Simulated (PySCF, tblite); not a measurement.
**C₄H₁₁B₂ClO₂: geometry, infrared bands and NMR shifts**

What infrared bands and NMR shifts should C₄H₁₁B₂ClO₂ (`CB(OBCl)OC(C)C`) show?

The runs use tblite 0.8.0 and PySCF 2.14.0, with density-fitted response routines of our own; the level of theory stands in each step. All values are computed, except where a source is named. Atoms count from 0, in the outputs and in this text.

### 1 The molecule as given

20 atoms, charge 0, multiplicity 1; geometry from: force field or distance geometry start.

Bonds of the start (Å): C0–B1 1.61, B1–O2 1.49, O2–B3 1.46, B3–Cl4 1.85, B1–O5 1.46, O5–C6 1.38, C6–C7 1.51, C6–C8 1.53, C0–H9 1.12, C0–H10 1.11, C0–H11 1.09, B3–H12 1.22, C6–H13 1.12, C7–H14 1.10, C7–H15 1.11, C7–H16 1.12, C8–H17 1.09, C8–H18 1.12, C8–H19 1.12.

### 2 Optimising the geometry with GFN2-xTB

Job settings and geometry (Å):

```
{"job": {"kind": "relax", "xc": "GFN2-xTB", "basis": "xTB"}, "charge": 0, "multiplicity": 1}
C      1.642000    -1.697000    -1.017900
B      0.866000    -0.595200    -0.131500
O      1.770500     0.489400     0.332700
B      3.093400    -0.052700     0.645700
Cl     4.552800     1.057700     0.367300
O     -0.426800    -0.165800    -0.642800
C     -1.212700     0.463700     0.307100
C     -2.490600    -0.330700     0.437400
C     -1.645000     1.858400    -0.133000
H      1.301400    -1.483400    -2.058600
H      1.251900    -2.703300    -0.769000
H      2.726800    -1.617700    -0.934000
H      3.135000    -0.664500     1.701100
H     -0.699300     0.511500     1.299100
H     -2.288900    -1.348300     0.808100
H     -2.885600    -0.470700    -0.592600
H     -3.256100     0.184900     1.072700
H     -1.027000     2.265000    -0.928500
H     -1.723100     2.505200     0.774100
H     -2.689600     1.804400    -0.540400
```

Run with:

```
> OMP_NUM_THREADS=1 python probes_run.py task.json out
```

This one command runs all jobs of the session in turn.

Standard output:

```text
step      E/eV     max force
  0    -800.21986    4.372
  1    -801.17168    2.897
  2    -801.85887    2.008
  3    -802.01468    1.044
  4    -802.10943    0.759
  5    -802.17448    0.724
  6    -802.24133    0.565
  7    -802.27591    0.459
  8    -802.30779    0.479
  9    -802.34113    0.517
 10    -802.37818    0.498
 11    -802.40771    0.399
 12    -802.42240    0.251
 13    -802.43036    0.261
 14    -802.44152    0.268
 15    -802.45362    0.291
 16    -802.46596    0.284
 17    -802.47867    0.296
 18    -802.49315    0.329
 19    -802.50920    0.363
 20    -802.52688    0.315
 21    -802.54611    0.366
 22    -802.56731    0.401
 23    -802.59018    0.434
 24    -802.61421    0.396
 25    -802.63964    0.339
 26    -802.66577    0.379
 27    -802.68893    0.393
 28    -802.70784    0.346
 29    -802.72515    0.376
 30    -802.73889    0.598
 31    -802.74735    0.432
 32    -802.76221    0.264
 33    -802.77034    0.194
 34    -802.77749    0.207
 35    -802.78545    0.240
 36    -802.79373    0.254
 37    -802.80108    0.190
 38    -802.80693    0.196
 39    -802.81308    0.278
 40    -802.82007    0.271
 41    -802.82614    0.197
 42    -802.83037    0.163
 43    -802.83434    0.157
 44    -802.83723    0.134
 45    -802.83943    0.125
 46    -802.84135    0.132
 47    -802.84361    0.171
 48    -802.84618    0.203
 49    -802.84868    0.149
 50    -802.85110    0.120
 51    -802.85370    0.123
 52    -802.85623    0.159
 53    -802.85911    0.148
 54    -802.86177    0.118
 55    -802.86381    0.095
 56    -802.86518    0.088
 57    -802.86622    0.071
 58    -802.86726    0.087
 59    -802.86835    0.092
 60    -802.86920    0.056
 61    -802.86967    0.042
 62    -802.86992    0.034
 63    -802.87013    0.034
 64    -802.87033    0.029
 65    -802.87048    0.024
 66    -802.87057    0.023
 67    -802.87066    0.023
 68    -802.87079    0.027
 69    -802.87099    0.039
 70    -802.87126    0.043
 71    -802.87159    0.047
 72    -802.87198    0.056
 73    -802.87246    0.065
 74    -802.87303    0.061
 75    -802.87371    0.058
 76    -802.87450    0.059
 77    -802.87531    0.069
 78    -802.87610    0.076
 79    -802.87671    0.056
 80    -802.87725    0.043
 81    -802.87754    0.036
 82    -802.87781    0.032
 83    -802.87795    0.024
 84    -802.87804    0.025
 85    -802.87813    0.024
 86    -802.87820    0.019
 87    -802.87825    0.018
 88    -802.87828    0.017
 89    -802.87832    0.015
 90    -802.87836    0.016
 91    -802.87842    0.023
 92    -802.87849    0.029
 93    -802.87861    0.033
 94    -802.87880    0.034
 95    -802.87908    0.040
 96    -802.87936    0.039
 97    -802.87957    0.032
 98    -802.87973    0.028
 99    -802.87989    0.035
100    -802.88009    0.036
101    -802.88030    0.037
102    -802.88049    0.034
103    -802.88068    0.037
104    -802.88087    0.026
105    -802.88105    0.027
106    -802.88119    0.025
107    -802.88130    0.024
108    -802.88139    0.020
109    -802.88146    0.017
110    -802.88151    0.015
111    -802.88155    0.015
112    -802.88159    0.013
113    -802.88164    0.011
114    -802.88169    0.012
115    -802.88172    0.013
116    -802.88175    0.016
117    -802.88181    0.018
118    -802.88190    0.022
119    -802.88202    0.021
120    -802.88216    0.025
121    -802.88229    0.025
122    -802.88242    0.028
123    -802.88255    0.027
124    -802.88265    0.024
125    -802.88273    0.025
126    -802.88281    0.024
127    -802.88289    0.020
128    -802.88303    0.026
129    -802.88319    0.030
130    -802.88340    0.035
131    -802.88368    0.037
132    -802.88408    0.043
133    -802.88460    0.068
134    -802.88502    0.090
135    -802.88541    0.122
136    -802.88629    0.053
137    -802.88679    0.046
138    -802.88756    0.050
139    -802.88790    0.066
140    -802.88843    0.065
141    -802.88877    0.035
142    -802.88895    0.063
143    -802.88910    0.030
144    -802.88924    0.039
145    -802.88950    0.039
146    -802.88964    0.027
147    -802.88979    0.028
148    -802.88990    0.027
149    -802.89002    0.042
150    -802.89019    0.027
151    -802.89036    0.028
152    -802.89044    0.020
153    -802.89047    0.027
154    -802.89050    0.011
155    -802.89052    0.007
```

Step by step: (not every step is listed)

```
step  energy from step 0 (eV)  largest force (eV/Å)
   0                   0.0000                4.3722
   1                  -0.9518                2.8967
   2                  -1.6390                2.0082
   3                  -1.7948                1.0440
   4                  -1.8896                0.7591
   5                  -1.9546                0.7239
   6                  -2.0215                0.5652
   7                  -2.0560                0.4595
   8                  -2.0879                0.4795
  22                  -2.3474                0.4013
  36                  -2.5739                0.2539
  50                  -2.6312                0.1203
  64                  -2.6505                0.0287
  78                  -2.6562                0.0762
  92                  -2.6586                0.0292
 106                  -2.6613                0.0248
 120                  -2.6623                0.0254
 134                  -2.6652                0.0903
 148                  -2.6700                0.0270
 150                  -2.6703                0.0266
 151                  -2.6705                0.0277
 152                  -2.6706                0.0204
 153                  -2.6706                0.0266
 154                  -2.6706                0.0108
 155                  -2.6707                0.0073
```

Distances of close pairs at the start and the end, largest changes first:

```
  bond  before (Å)  after (Å)  change (Å)
 O2–B3       1.464      1.295      -0.169
 B1–O2       1.487      1.361      -0.126
 B1–O5       1.455      1.338      -0.117
B3–Cl4       1.855      1.749      -0.106
B3–H12       1.221      1.175      -0.045
 O5–C6       1.384      1.425      +0.041
C8–H19       1.123      1.087      -0.035
C7–H16       1.120      1.086      -0.034
```

The end geometry stands in the next job.

### 3 Vibrational analysis with GFN2-xTB

Job settings and geometry (Å):

```
{"job": {"kind": "ir", "xc": "GFN2-xTB", "basis": "xTB"}, "charge": 0, "multiplicity": 1}
C      1.467903    -1.842805    -1.583600
B      0.891817    -0.863821    -0.466035
O      1.717304    -0.397962     0.510070
B      2.463607     0.452950     1.139029
Cl     2.849742     1.991587     0.403659
O     -0.415381    -0.577252    -0.469861
C     -1.068106     0.287531     0.455770
C     -2.502901    -0.205728     0.618415
C     -1.021931     1.722422    -0.065139
H      0.720576    -2.064377    -2.337936
H      1.789438    -2.783554    -1.143494
H      2.334941    -1.410799    -2.076083
H      2.905804     0.230471     2.205208
H     -0.548398     0.236544     1.424209
H     -2.508134    -1.237751     0.959151
H     -3.019026    -0.154262    -0.336458
H     -3.028422     0.410069     1.342763
H      0.008232     2.052858    -0.177230
H     -1.529681     2.387276     0.628551
H     -1.512535     1.777282    -1.034025
```

Standard output:

```text
mode    cm-1     km/mol
  1      30.7      0.93
  2      51.9      0.62
  3      54.3      1.00
  4      55.8      0.64
  5     107.2      0.68
  6     121.4      0.49
  7     171.0      1.17
  8     179.7      0.12
  9     223.6      0.55
 10     274.5      2.46
 11     337.3      2.56
 12     360.7      7.11
 13     389.3      6.79
 14     443.6     15.76
 15     496.2     19.02
 16     524.1      6.85
 17     641.6     38.58
 18     711.0     23.93
 19     716.7     47.73
 20     828.4      3.22
 21     880.3     79.23
 22     899.2      2.09
 23     941.6      2.91
 24     969.5      7.26
 25     971.8      1.36
 26    1036.1    195.89
 27    1123.5     52.71
 28    1145.1     46.19
 29    1151.7     52.20
 30    1177.3     37.07
 31    1278.6    584.24
 32    1314.8     18.49
 33    1325.6      1.89
 34    1377.9     37.79
 35    1394.0      9.01
 36    1406.7      5.27
 37    1456.0    745.64
 38    1472.8      0.82
 39    1482.6      2.76
 40    1484.1      1.65
 41    1485.4      1.09
 42    1485.4      1.15
 43    1496.8      6.29
 44    2574.1    120.00
 45    2863.6     60.40
 46    3033.9     20.42
 47    3039.8      7.79
 48    3043.3      8.20
 49    3043.6      6.08
 50    3045.2     15.43
 51    3047.7     33.99
 52    3049.8     40.46
 53    3052.0     27.53
 54    3070.5     19.46
```

Which atoms move in the most intense modes:

```
cm⁻¹  km/mol                                 atoms
 880    79.2  H10 35 %, B1 20 %, H11 20 %, C0 18 %
1036   195.9                     H12 75 %, B1 12 %
1124    52.7            B1 46 %, B3 13 %, H12 11 %
1152    52.2                     C6 31 %, H13 13 %
1279   584.2                      B1 56 %, O5 31 %
1456   745.6                      O2 55 %, B3 37 %
2574   120.0                              H12 92 %
2864    60.4                              H13 93 %
```

### 4 Shielding tensors: PBE0/pcSseg-1

Same as in step 3 but for these lines:

```diff
@@ -1,2 +1,2 @@
-{"job": {"kind": "ir", "xc": "GFN2-xTB", "basis": "xTB"}, "charge": 0, "multiplicity": 1}
+{"job": {"kind": "nmr", "xc": "PBE0", "basis": "pcSseg-1"}, "charge": 0, "multiplicity": 1}
 C      1.467903    -1.842805    -1.583600
```

Method: GIAO PBE0/pcSseg-1 NMR shielding, non-relativistic, gas phase.

Standard output:

```text
coarse grid: 17136 points
cycle   1  E = -818.7424870217  dE =  1.081e+00  |g| = 8.671e-01  |ddm| = 3.743e+00
cycle   2  E = -818.6028647626  dE =  1.396e-01  |g| = 1.236e+00  |ddm| = 1.389e+00
cycle   3  E = -818.8841408108  dE = -2.813e-01  |g| = 1.358e-01  |ddm| = 9.050e-01
cycle   4  E = -818.8878521205  dE = -3.711e-03  |g| = 3.443e-02  |ddm| = 1.221e-01
cycle   5  E = -818.8881121003  dE = -2.600e-04  |g| = 6.677e-03  |ddm| = 2.816e-02
cycle   6  E = -818.8881225436  dE = -1.044e-05  |g| = 1.892e-03  |ddm| = 7.646e-03
cycle   7  E = -818.8881232689  dE = -7.253e-07  |g| = 4.554e-04  |ddm| = 1.645e-03
final grid: 160504 points
cycle   8  E = -818.9595488131  dE = -5.893e-05  |g| = 1.312e-02  |ddm| = 2.914e-02
cycle   9  E = -818.9595204971  dE =  2.832e-05  |g| = 1.827e-02  |ddm| = 1.828e-02
cycle  10  E = -818.9595825822  dE = -6.209e-05  |g| = 1.604e-03  |ddm| = 1.092e-02
cycle  11  E = -818.9595831189  dE = -5.366e-07  |g| = 3.072e-04  |ddm| = 1.503e-03
cycle  12  E = -818.9595831375  dE = -1.866e-08  |g| = 7.753e-05  |ddm| = 2.897e-04
cycle  13  E = -818.9595831385  dE = -1.008e-09  |g| = 4.106e-05  |ddm| = 8.622e-05
cycle  14  E = -818.9595831388  dE = -3.047e-10  |g| = 1.052e-05  |ddm| = 2.922e-05
converged SCF energy = -818.9595831388

GIAO shielding tensors (ppm)
atom      isotropic    diamagn.    paramagn.     s11        s22        s33       span
  0 C      185.334     254.072     -68.738    177.431    180.437    198.133     20.703
  1 B       73.281     197.454    -124.173     45.023     84.749     90.072     45.049
  2 O       86.287     397.395    -311.109     21.175     71.390    166.295    145.120
  3 B       70.324     195.083    -124.759     49.724     60.902    100.346     50.623
  4 Cl     750.323    1149.886    -399.563    479.384    849.055    922.531    443.147
  5 O      155.494     399.163    -243.669     42.733    158.981    264.767    222.034
  6 C      117.243     244.417    -127.174     84.863    110.303    156.563     71.700
  7 C      160.914     246.827     -85.913    143.404    152.729    186.609     43.205
  8 C      159.552     250.304     -90.753    140.593    153.110    184.951     44.358
  9 H       31.379      31.857      -0.478     26.587     30.021     37.529     10.941
 10 H       31.278      29.502       1.777     27.482     28.531     37.823     10.341
 11 H       31.391      30.159       1.231     27.098     29.858     37.216     10.119
 12 H       26.452      28.832      -2.380     23.187     25.411     30.757      7.571
 13 H       27.344      34.079      -6.735     24.124     28.787     29.120      4.996
 14 H       30.213      29.986       0.227     26.016     28.137     36.485     10.469
 15 H       30.256      29.999       0.258     27.163     28.519     35.086      7.923
 16 H       30.696      29.213       1.483     26.493     28.330     37.266     10.773
 17 H       29.835      33.050      -3.215     23.798     29.077     36.631     12.834
 18 H       30.732      30.899      -0.167     26.460     28.542     37.196     10.736
 19 H       30.423      31.618      -1.195     27.553     28.656     35.059      7.505
```

It took 58 s on 1 thread of Arm Neoverse V1, shared host; peak memory 1 GiB.

The references, computed at this level on geometries of the same kind, shield at (ppm): ¹H TMS 31.72, ¹³C TMS 186.9, ¹⁷O H2O 336.1, ¹¹B BF3·OEt2 100.1, ³⁵Cl HCl 950. Their shielding less the atom's gives the shift. The references are single molecules in the gas phase, so shifts against H2O, NH3, PH3, H3PO4 or CFCl3 are not on the usual liquid scales and can be off by tens of ppm. Atoms listed in one row are averaged.

```
                       atoms                              environment  σ (ppm)  δ (ppm)  δ scaled to CDCl3
                          C6                       sp3 CH bonded to O    117.2     69.7               66.1
                      C7, C8                            methyl carbon    160.2     26.7               24.1
                          C0                methyl carbon bonded to B    185.3      1.6               -0.4
                         H12      hydrogen on a boron bonded to Cl, O    26.45     5.27                  –
                         H13        hydrogen on an sp3 CH bonded to O    27.34     4.37               4.23
H14, H15, H16, H17, H18, H19              hydrogen on a methyl carbon    30.36     1.36               1.39
                H9, H10, H11  hydrogen on a methyl carbon bonded to B    31.35     0.37               0.45
                          B3                 boron bonded to Cl, O, H     70.3     29.7                  –
                          B1                   boron bonded to C, 2 O     73.3     26.8                  –
                          O2                     oxygen bonded to 2 B     86.3    249.8                  –
                          O5                    oxygen bonded to C, B    155.5    180.6                  –
                         Cl4                     chlorine bonded to B      750      199                  –
```

The scaled column applies a straight-line fit of computed shieldings to shifts measured in CDCl3, with any fitted terms for Cl, Br or S neighbours (root-mean-square error 0.16 ppm for H, 1.9 ppm for C).

The run also stored atomic charges by several schemes (e):

```
 atoms  Mulliken    IAO  Hirshfeld  ESP fit
    C0     -0.53  -0.60      -0.20    -0.65
    B1      0.61   0.52       0.28     0.72
    O2     -0.42  -0.38      -0.18    -0.36
    B3      0.35   0.22       0.19     0.34
   Cl4     -0.24  -0.11      -0.09    -0.19
    O5     -0.47  -0.39      -0.16    -0.53
    C6     -0.09   0.11       0.06     0.60
C7, C8     -0.22  -0.43      -0.12    -0.58
```

Mayer bond orders: C0–B1 1.04, B1–O2 0.95, O2–B3 1.26, B3–Cl4 1.08, B1–O5 1.25, O5–C6 0.81, C6–C7 1.04, C6–C8 1.05.

The fields below are evaluated on a grid from the run's orbitals.

Frontier orbitals at PBE0/pcSseg-1, with the share of their density that lies nearest to each atom:

```
orbital  energy (eV)                     lies on
   HOMO        -8.76  O5 32 %; Cl4 11 %; O2 11 %
   LUMO        -0.34  B3 50 %; H12 17 %; O2 13 %
```

ELF in a plane through or near 6 of the atoms.

Ten even steps from ' ' (0.00) to '@' (1.00):
```
                                                        
                ......                                  
            ::==++**++==::                              
          ::++##%%%%%%%%++::                            
          --##%%++==::%%##--                            
          --**%%**..==%%##    ..::  ::##%%--            
          ::==**%%%%%%**..  ++@@%%==%%@@@@@@--          
              ........    ==@@@@@@++@@@@@@@@--          
                          ..==##==%%::##**--            
                    ..  ..    ..==****--                
        --%%##==..::::::====--  ..--::..                
      ..@@@@@@@@**++==::==####==        ....            
      ..%%@@@@@@**==--  ..**##**..  ..##@@%%--          
        ::******##@@%%::  ..----    --@@@@%%--          
            ..**@@@@@@%%              ----..            
              ==@@@@@@%%                                
                ::==--                                  
                                                        
                                                        
                                                        
```
The map spans 11.6 Å across and 11.0 Å up, centred on the molecule. Atoms in the plane (x, y in Å): Cl4 (-1.8, 2.9), C8 (1.5, 0.9), H9 (-1.9, -2.5), H11 (-3.1, -1.2), H17 (0.7, 1.5), H18 (2.4, 1.5).

On the surface of density 0.002 e/bohr³ the electrostatic potential runs from -1.03 V near O5 to 1.05 V near B3.

### 5 What came out

```
                                                               quantity                       value
                              strongest single infrared mode (GFN2-xTB)       1456 cm⁻¹, 746 km/mol
                                           zero-point energy (GFN2-xTB)               97.7 kcal/mol
¹³C shifts against TMS (PBE0/pcSseg-1, means over atoms taken as alike)         69.7, 26.7, 1.6 ppm
 ¹H shifts against TMS (PBE0/pcSseg-1, means over atoms taken as alike)  5.27, 4.37, 1.36, 0.37 ppm
                            ¹¹B shifts against BF3·OEt2 (PBE0/pcSseg-1)              29.7, 26.8 ppm
                                 ¹⁷O shifts against H2O (PBE0/pcSseg-1)            249.8, 180.6 ppm
                                ³⁵Cl shifts against HCl (PBE0/pcSseg-1)                     199 ppm
                                  surface potential, least and greatest          -1.03 V and 1.05 V
```

In words: Relaxing lowered the energy by 2.671 eV in 155 steps; the close pair that moved most is O2–B3, from 1.464 to 1.295 Å. No mode is imaginary among the 54: a minimum at this level. The strongest single mode, at 1456 cm⁻¹, moves mainly O2 and B3. Unscaled tight-binding wavenumbers are off by several per cent, some by more. Its intensities can rank the bands wrongly. The most deshielded carbon is C6 (sp3 CH bonded to O), at 69.7 ppm: deshielded by the electronegative neighbour. At PBE0/pcSseg-1: The widest tensor belongs to Cl4: span 443 ppm, with a paramagnetic part of -400 ppm. At PBE0/pcSseg-1, counted by nearest atom on the grid, the HOMO lies on O5 32 %; Cl4 11 %, the LUMO on B3 50 %; H12 17 %.
